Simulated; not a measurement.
Debugging a rigid scan of one bond length of CH4GeO2, SMILES O=C[O][GeH3] (unnamed code through its Python package).

Notebook, run cell by cell (the value of a cell's last expression is shown):

**Cell 1**
```python
import dft as az
import matplotlib.pyplot as plt
import numpy as np
```

**Cell 2**
```python
config = {
    "basis_set": "def2-SVP",
    "method": "mp2",
}

geometry_ang = [
    ("O", [1.4267, -0.7822, 1.2026]),
    ("C", [1.4873, 0.3184, 0.5159]),
    ("O", [0.4237, 0.7686, -0.3197]),
    ("Ge", [-1.0396, -0.1214, -0.4708]),
    ("H", [2.4076, 0.8878, 0.5586]),
    ("H", [-1.7982, -0.2128, 0.919]),
    ("H", [-0.8114, -1.5564, -1.0036]),
    ("H", [-2.004, 0.6409, -1.4578]),
]
ch4geo2 = az.Crystal.molecule()
for symbol, xyz in geometry_ang:
    ch4geo2 = ch4geo2.atom(symbol, xyz)

symbols = [site.symbol for site in ch4geo2.cartesian_sites]
start = np.array([site.position_ang for site in ch4geo2.cartesian_sites])
axis = (start[3] - start[2]) / np.linalg.norm(start[3] - start[2])
moving = [3, 5, 6, 7]
lengths, energies = [1.46, 1.58, 1.72, 1.89, 2.15, 2.58, 3.09, 3.78], []
for length in lengths:
    xyz = start.copy()
    xyz[moving] += (length - np.linalg.norm(start[3] - start[2])) * axis
    point = az.Crystal.molecule()
    for symbol, place in zip(symbols, xyz):
        point = point.atom(symbol, place.tolist())
    model = (
        point.calculation()
        .basis(gaussian=config["basis_set"])
        .correlation(config["method"])
    )
    report = model.run(threads=1).report()
    energies.append(report["free_energy_ev"])
    print(f"r = {length:6.3f} A  E = {energies[-1]:.5f} eV  <S^2> = {abs(report['mean_field']['state']['spin_squared']):.3f}")

print("energy above the lowest point (eV):", [round(e - min(energies), 3) for e in energies])
plt.figure(figsize=(4.5, 3))
plt.plot(lengths, np.array(energies) - min(energies), "o-")
plt.xlabel("bond length (A)")
plt.ylabel("E - E(min) (eV)")
plt.tight_layout()
plt.savefig("scan.png", dpi=100)
```
Output:
```text
Traceback (most recent call last):
  File "<cell 2>", line 36, in <module>
    report = model.run(threads=1).report()
TypeError: 'dict' object is not callable
```

Find the fault and give the corrected session.

The fault: report is a dict, not a method. The correction:

```diff
--- before
+++ after
@@
     )
-    report = model.run(threads=1).report()
+    report = model.run(threads=1).report
     energies.append(report["free_energy_ev"])
```

Notebook, run cell by cell (the value of a cell's last expression is shown):

(earlier cells as before)

```python
config = {
    "basis_set": "def2-SVP",
    "method": "mp2",
}

geometry_ang = [
    ("O", [1.4267, -0.7822, 1.2026]),
    ("C", [1.4873, 0.3184, 0.5159]),
    ("O", [0.4237, 0.7686, -0.3197]),
    ("Ge", [-1.0396, -0.1214, -0.4708]),
    ("H", [2.4076, 0.8878, 0.5586]),
    ("H", [-1.7982, -0.2128, 0.919]),
    ("H", [-0.8114, -1.5564, -1.0036]),
    ("H", [-2.004, 0.6409, -1.4578]),
]
ch4geo2 = az.Crystal.molecule()
for symbol, xyz in geometry_ang:
    ch4geo2 = ch4geo2.atom(symbol, xyz)

symbols = [site.symbol for site in ch4geo2.cartesian_sites]
start = np.array([site.position_ang for site in ch4geo2.cartesian_sites])
axis = (start[3] - start[2]) / np.linalg.norm(start[3] - start[2])
moving = [3, 5, 6, 7]
lengths, energies = [1.46, 1.58, 1.72, 1.89, 2.15, 2.58, 3.09, 3.78], []
for length in lengths:
    xyz = start.copy()
    xyz[moving] += (length - np.linalg.norm(start[3] - start[2])) * axis
    point = az.Crystal.molecule()
    for symbol, place in zip(symbols, xyz):
        point = point.atom(symbol, place.tolist())
    model = (
        point.calculation()
        .basis(gaussian=config["basis_set"])
        .correlation(config["method"])
    )
    report = model.run(threads=1).report
    energies.append(report["free_energy_ev"])
    print(f"r = {length:6.3f} A  E = {energies[-1]:.5f} eV  <S^2> = {abs(report['mean_field']['state']['spin_squared']):.3f}")

print("energy above the lowest point (eV):", [round(e - min(energies), 3) for e in energies])
plt.figure(figsize=(4.5, 3))
plt.plot(lengths, np.array(energies) - min(energies), "o-")
plt.xlabel("bond length (A)")
plt.ylabel("E - E(min) (eV)")
plt.tight_layout()
plt.savefig("scan.png", dpi=100)
```

    r =  1.460 A  E = -61647.36255 eV  <S^2> = 0.000
    r =  1.580 A  E = -61649.21180 eV  <S^2> = 0.000
    r =  1.720 A  E = -61650.03970 eV  <S^2> = 0.000
    r =  1.890 A  E = -61650.07189 eV  <S^2> = 0.000
    r =  2.150 A  E = -61649.30228 eV  <S^2> = 0.000
    r =  2.580 A  E = -61647.64238 eV  <S^2> = 0.000
    r =  3.090 A  E = -61646.03202 eV  <S^2> = 0.000
    r =  3.780 A  E = -61644.57778 eV  <S^2> = 0.000
    energy above the lowest point (eV): [2.709, 0.86, 0.032, 0.0, 0.77, 2.43, 4.04, 5.494]

Reading the output:
- Total energies depend on the basis set; only differences at equal settings carry meaning.
- The rest of the molecule is held rigid at a force-field or estimated start geometry, and the basis set is modest; single-reference methods fail as a bond breaks.
- The orbitals are restricted, so S² is zero by construction.
- Toward dissociation an unrestricted state can lie under the restricted one, by tenths of an eV for polar bonds under a functional and by 1 to 2 eV or more for others.
- S² is that of the Hartree-Fock reference.
- Finished in 20 s on 1 thread of Arm Neoverse V1, on a shared host, peak memory 0.33 GiB.
